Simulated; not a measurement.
# AsH₇SSi₂: two torsions, part 2 of 2

A grid of calculations on AsH₇SSi₂, SMILES [SiH3][SiH2][AsH]S, to see where the energy is lowest and how it rises around there.

RKS PBE-D4/def2-SVP. The steps go on from the part before.

## 4. The run at (20°, 60°)

input.yaml

```yaml
crystal:
  periodic: [false, false, false]
  atoms:
    - { symbol: Si, position_ang: [-0.889093, 1.56609, -0.130884] }
    - { symbol: Si, position_ang: [0.079953, -0.079069, 1.238659] }
    - { symbol: As, position_ang: [1.58761, -1.491558, 0.011927] }
    - { symbol: S, position_ang: [2.963481, 0.237561, -0.602975] }
    - { symbol: H, position_ang: [-1.576713, 0.921772, -1.302188] }
    - { symbol: H, position_ang: [-1.889529, 2.395811, 0.630835] }
    - { symbol: H, position_ang: [0.204454, 2.469385, -0.637838] }
    - { symbol: H, position_ang: [-0.95627, -0.989514, 1.842287] }
    - { symbol: H, position_ang: [0.856942, 0.566534, 2.361322] }
    - { symbol: H, position_ang: [2.384029, -1.860644, 1.282899] }
    - { symbol: H, position_ang: [2.508022, 1.047581, 0.39419] }
basis:
  gaussian: { orbitals: def2-SVP }
hamiltonian:
  xc: pbe
  dispersion: d4
output:
  forces: true
```

Command:

```console
$ dft run input.yaml --threads 1 --pin off --max-ram 2560MiB --backend cpu --events-out ev --progress --plain --runs-dir out
```

The program printed:

```text
Warning: RAYON_NUM_THREADS=1 ignored (pool sized by the plan → 1); use --threads N
Engine: dft, x86_64-unknown-linux-gnu
Functional definition: PBE
  parameter kappa = 0.804
  parameter beta = 0.06672455060314922
  exchange = pbe_x(kappa = kappa, mu = beta*pi^2/3)
  correlation = pbe_c(beta = beta)
1366 factors; their error is unknown
mean field evaluation 1: about -87506.9137 eV, gradient 2.1e1 eV
mean field evaluation 2: about -87507.0341 eV, gradient 2.2e1 eV
mean field evaluation 4: about -87508.2085 eV, gradient 1.4e0 eV
mean field evaluation 8: about -87508.2107 eV, gradient 3.2e-2 eV
mean field evaluation 16: about -87508.0935 eV, gradient 2.4e-5 eV
mean field -87508.09347652 eV, -3215.8631201461 hartree, gradient 2.4e-5 eV, S^2 0.000000; 0 other end points of the search recorded, 0 dependent functions left out
the calculation of the forces begins
reference -87508.09351343 eV, -3215.8631215022 hartree; 42, 42 occupied and 79, 79 virtual orbitals, 1366 factors
Total energy: -87508.43389427 eV, -3215.8756302677 hartree
Atom 0 at    -0.889093     1.566090    -0.130884 Å, force     0.128823     0.040001    -0.109519 eV/Å
Atom 1 at     0.079953    -0.079069     1.238659 Å, force     0.043401    -0.179470     0.132256 eV/Å
Atom 2 at     1.587610    -1.491558     0.011927 Å, force     0.024853    -0.063760    -0.184563 eV/Å
Atom 3 at     2.963481     0.237561    -0.602975 Å, force    -0.182869     0.073980    -0.006809 eV/Å
Atom 4 at    -1.576713     0.921772    -1.302188 Å, force    -0.004936    -0.019987    -0.007533 eV/Å
Atom 5 at    -1.889529     2.395811     0.630835 Å, force     0.016547    -0.049150     0.030976 eV/Å
Atom 6 at     0.204454     2.469385    -0.637838 Å, force    -0.055489    -0.001002     0.009604 eV/Å
Atom 7 at    -0.956270    -0.989514     1.842287 Å, force    -0.079255     0.030330     0.047351 eV/Å
Atom 8 at     0.856942     0.566534     2.361322 Å, force    -0.038651     0.051543    -0.013768 eV/Å
Atom 9 at     2.384029    -1.860644     1.282899 Å, force    -0.096758    -0.050180     0.114440 eV/Å
Atom 10 at     2.508022     1.047581     0.394190 Å, force     0.244334     0.167694    -0.012435 eV/Å
Dipole moment:    -0.199814     0.020758     0.238925 e Å
```

It took 3.5 s on 1 thread of Intel Xeon Platinum 8488C (Sapphire Rapids), shared host; peak memory 0.18 GiB.

Energy on the map's scale: 10.2 kJ/mol.

## 5. Grid point (140°, −20°)

Changes to input.yaml since step 4:

```diff
@@ -6,3 +6,3 @@
     - { symbol: As, position_ang: [1.58761, -1.491558, 0.011927] }
-    - { symbol: S, position_ang: [2.963481, 0.237561, -0.602975] }
+    - { symbol: S, position_ang: [0.684493, -0.957587, -2.027738] }
     - { symbol: H, position_ang: [-1.576713, 0.921772, -1.302188] }
@@ -12,4 +12,4 @@
     - { symbol: H, position_ang: [0.856942, 0.566534, 2.361322] }
-    - { symbol: H, position_ang: [2.384029, -1.860644, 1.282899] }
-    - { symbol: H, position_ang: [2.508022, 1.047581, 0.39419] }
+    - { symbol: H, position_ang: [2.682461, -0.402749, -0.028981] }
+    - { symbol: H, position_ang: [1.904479, -0.90708, -2.633539] }
 basis:
```

Command:

```console
$ dft run input.yaml --threads 1 --pin off --max-ram 2560MiB --backend cpu --events-out ev --progress --plain --runs-dir out
```

The program printed:

```text
Warning: RAYON_NUM_THREADS=1 ignored (pool sized by the plan → 1); use --threads N
[... 6 set-up lines as earlier in the session ...]
1366 factors; their error is unknown
mean field evaluation 1: about -87506.8168 eV, gradient 2.1e1 eV
mean field evaluation 2: about -87506.8320 eV, gradient 2.3e1 eV
mean field evaluation 4: about -87508.1634 eV, gradient 1.3e0 eV
mean field evaluation 8: about -87508.0493 eV, gradient 4.7e-2 eV
mean field -87508.04927902 eV, -3215.8614959176 hartree, gradient 6.2e-5 eV, S^2 0.000000; 0 other end points of the search recorded, 0 dependent functions left out
the calculation of the forces begins
reference -87508.04931694 eV, -3215.8614973112 hartree; 42, 42 occupied and 79, 79 virtual orbitals, 1366 factors
Total energy: -87508.39430027 eV, -3215.8741752148 hartree
Atom 0 at    -0.889093     1.566090    -0.130884 Å, force     0.054110     0.000658    -0.192391 eV/Å
Atom 1 at     0.079953    -0.079069     1.238659 Å, force    -0.018942     0.137957     0.129680 eV/Å
Atom 2 at     1.587610    -1.491558     0.011927 Å, force     0.167337    -0.241997     0.130963 eV/Å
Atom 3 at     0.684493    -0.957587    -2.027738 Å, force     0.018085     0.047929    -0.266756 eV/Å
Atom 4 at    -1.576713     0.921772    -1.302188 Å, force    -0.072966     0.056134     0.066106 eV/Å
Atom 5 at    -1.889529     2.395811     0.630835 Å, force     0.013157    -0.018068     0.064355 eV/Å
Atom 6 at     0.204454     2.469385    -0.637838 Å, force    -0.023735    -0.007033     0.018498 eV/Å
Atom 7 at    -0.956270    -0.989514     1.842287 Å, force    -0.032966     0.016523     0.029467 eV/Å
Atom 8 at     0.856942     0.566534     2.361322 Å, force    -0.023060    -0.072438     0.019775 eV/Å
Atom 9 at     2.682461    -0.402749    -0.028981 Å, force    -0.050504     0.146777     0.058915 eV/Å
Atom 10 at     1.904479    -0.907080    -2.633539 Å, force    -0.030516    -0.066442    -0.058612 eV/Å
Dipole moment:     0.234501     0.050633     0.058162 e Å
```

Wall time 3.3 s (1 thread of Intel Xeon Platinum 8488C (Sapphire Rapids), shared host); peak memory 0.18 GiB.

On the map this point reads 14.1 kJ/mol.

## 6. The run at (−140°, −60°)

Changes to input.yaml since step 5:

```diff
@@ -6,3 +6,3 @@
     - { symbol: As, position_ang: [1.58761, -1.491558, 0.011927] }
-    - { symbol: S, position_ang: [0.684493, -0.957587, -2.027738] }
+    - { symbol: S, position_ang: [-0.026598, -2.223685, -1.443855] }
     - { symbol: H, position_ang: [-1.576713, 0.921772, -1.302188] }
@@ -12,4 +12,4 @@
     - { symbol: H, position_ang: [0.856942, 0.566534, 2.361322] }
-    - { symbol: H, position_ang: [2.682461, -0.402749, -0.028981] }
-    - { symbol: H, position_ang: [1.904479, -0.90708, -2.633539] }
+    - { symbol: H, position_ang: [2.063482, -0.323996, -0.880386] }
+    - { symbol: H, position_ang: [0.447232, -3.501711, -1.436981] }
 basis:
```

Command:

```console
$ dft run input.yaml --threads 1 --pin off --max-ram 2560MiB --backend cpu --events-out ev --progress --plain --runs-dir out
```

The program printed:

```text
Warning: RAYON_NUM_THREADS=1 ignored (pool sized by the plan → 1); use --threads N
[... 6 set-up lines as earlier in the session ...]
1366 factors; their error is unknown
mean field evaluation 1: about -87506.9627 eV, gradient 2.1e1 eV
mean field evaluation 2: about -87506.8924 eV, gradient 2.4e1 eV
mean field evaluation 4: about -87508.3087 eV, gradient 1.3e0 eV
mean field evaluation 8: about -87508.1935 eV, gradient 5.2e-2 eV
mean field -87508.19347837 eV, -3215.8667951461 hartree, gradient 5.1e-5 eV, S^2 0.000000; 0 other end points of the search recorded, 0 dependent functions left out
the calculation of the forces begins
reference -87508.19351697 eV, -3215.8667965648 hartree; 42, 42 occupied and 79, 79 virtual orbitals, 1366 factors
Total energy: -87508.52663855 eV, -3215.8790385570 hartree
Atom 0 at    -0.889093     1.566090    -0.130884 Å, force     0.001560    -0.006953     0.023601 eV/Å
Atom 1 at     0.079953    -0.079069     1.238659 Å, force    -0.038410    -0.016738     0.013239 eV/Å
Atom 2 at     1.587610    -1.491558     0.011927 Å, force    -0.013056    -0.026258    -0.037098 eV/Å
Atom 3 at    -0.026598    -2.223685    -1.443855 Å, force     0.008611     0.034810     0.004122 eV/Å
Atom 4 at    -1.576713     0.921772    -1.302188 Å, force    -0.000212    -0.014085    -0.012257 eV/Å
Atom 5 at    -1.889529     2.395811     0.630835 Å, force    -0.004016     0.004233    -0.007489 eV/Å
Atom 6 at     0.204454     2.469385    -0.637838 Å, force    -0.001774    -0.007795    -0.005350 eV/Å
Atom 7 at    -0.956270    -0.989514     1.842287 Å, force     0.015614     0.001184     0.007875 eV/Å
Atom 8 at     0.856942     0.566534     2.361322 Å, force     0.007981     0.008205    -0.022703 eV/Å
Atom 9 at     2.063482    -0.323996    -0.880386 Å, force     0.043160     0.026990     0.020719 eV/Å
Atom 10 at     0.447232    -3.501711    -1.436981 Å, force    -0.019458    -0.003593     0.015341 eV/Å
Dipole moment:     0.136878    -0.042990     0.093369 e Å
```

Wall time 3.2 s (1 thread of Intel Xeon Platinum 8488C (Sapphire Rapids), shared host); peak memory 0.18 GiB.

Energy on the map's scale: 1.3 kJ/mol.

## 7. All points together

81 points were computed. Energies in kJ/mol, from the relaxed molecule at the same level:

```csv
"dihedral Si1–Si2–As3–S4 (°) ↓, dihedral Si2–As3–S4–H11 (°) →",−180,−140,−100,−60,−20,20,60,100,140
140,16.6,14.0,17.2,22.8,27.3,22.5,20.4,27.3,24.2
100,12.5,7.8,12.4,19.5,23.8,16.8,15.4,24.1,22.5
60,7.9,2.7,4.7,12.5,17.7,10.2,8.1,15.8,15.4
20,10.6,5.1,8.4,18.3,37.7,21.8,12.2,19.7,19.6
−20,7.0,4.8,6.8,11.9,24.3,29.6,13.2,16.9,14.1
−60,5.7,1.3,2.0,7.2,12.8,9.9,6.7,11.4,11.2
−100,12.0,10.0,12.3,17.1,21.8,18.3,16.1,21.8,18.5
−140,11.2,7.0,10.7,17.2,21.9,15.9,14.4,22.1,20.3
−180,11.8,6.7,7.3,13.2,19.2,13.7,10.8,17.4,17.8
```

On the same grid, dipole moment (D):

```
dihedral Si1–Si2–As3–S4 (°) ↓, dihedral Si2–As3–S4–H11 (°) →  −180  −140  −100   −60   −20    20    60   100   140
                                                         140  1.01  0.91  0.86  1.17  1.74  1.71  1.45  1.38  1.20
                                                         100  0.96  0.90  0.92  1.24  1.66  1.69  1.40  1.35  1.18
                                                          60  0.86  0.82  0.83  1.21  1.66  1.50  1.30  1.26  1.06
                                                          20  0.82  0.84  0.73  0.98  1.61  1.52  1.25  1.33  1.12
                                                         −20  0.88  0.81  0.82  0.87  1.46  1.63  1.22  1.23  1.19
                                                         −60  0.93  0.82  0.80  0.91  1.36  1.66  1.39  1.24  1.14
                                                        −100  0.95  0.82  0.82  1.02  1.57  1.63  1.41  1.32  1.20
                                                        −140  1.06  0.84  0.81  1.10  1.65  1.78  1.45  1.37  1.30
                                                        −180  1.10  0.92  0.84  1.11  1.65  1.71  1.43  1.36  1.26
```

The largest force on an atom (eV/Å) at each point:

```
dihedral Si1–Si2–As3–S4 (°) ↓, dihedral Si2–As3–S4–H11 (°) →  −180  −140  −100   −60   −20    20    60   100   140
                                                         140  0.37  0.29  0.37  0.53  0.43  0.33  0.29  0.46  0.52
                                                         100  0.28  0.26  0.32  0.44  0.31  0.25  0.20  0.37  0.42
                                                          60  0.30  0.22  0.32  0.48  0.42  0.30  0.20  0.42  0.43
                                                          20  0.23  0.25  0.31  0.40  0.44  0.41  0.28  0.46  0.38
                                                         −20  0.17  0.21  0.30  0.36  0.31  0.51  0.27  0.47  0.32
                                                         −60  0.19  0.06  0.21  0.39  0.26  0.30  0.22  0.34  0.35
                                                        −100  0.22  0.16  0.24  0.37  0.26  0.29  0.20  0.35  0.37
                                                        −140  0.22  0.16  0.23  0.41  0.28  0.25  0.19  0.36  0.39
                                                        −180  0.33  0.26  0.37  0.54  0.42  0.28  0.24  0.47  0.50
```

## 8. Results

The summary covers parts 1 to 2.

| quantity | value |
| --- | --- |
| lowest point | (−140°, −60°), 1.3 kJ/mol |
| highest computed point | (−20°, 20°), 36.4 kJ/mol above the lowest |
| dipole moment (D) | 0.73 at (−100°, 20°) to 1.78 at (20°, −140°); 0.82 at the lowest point |
| largest force on an atom (eV/Å) | 0.06 at (−140°, −60°) to 0.54 at (−60°, −180°); 0.06 at the lowest point |
| time for the whole task | 11 min on 1 thread, shared host |

In words: The lowest computed point is at (−140°, −60°), 1.3 kJ/mol from the relaxed molecule at the same level. The highest computed point, (−20°, 20°), lies 36.4 kJ/mol above the lowest. Between some neighbouring points the energy changes steeply, from close contacts of the rigid frames or a change of state; the map doesn't tell which.
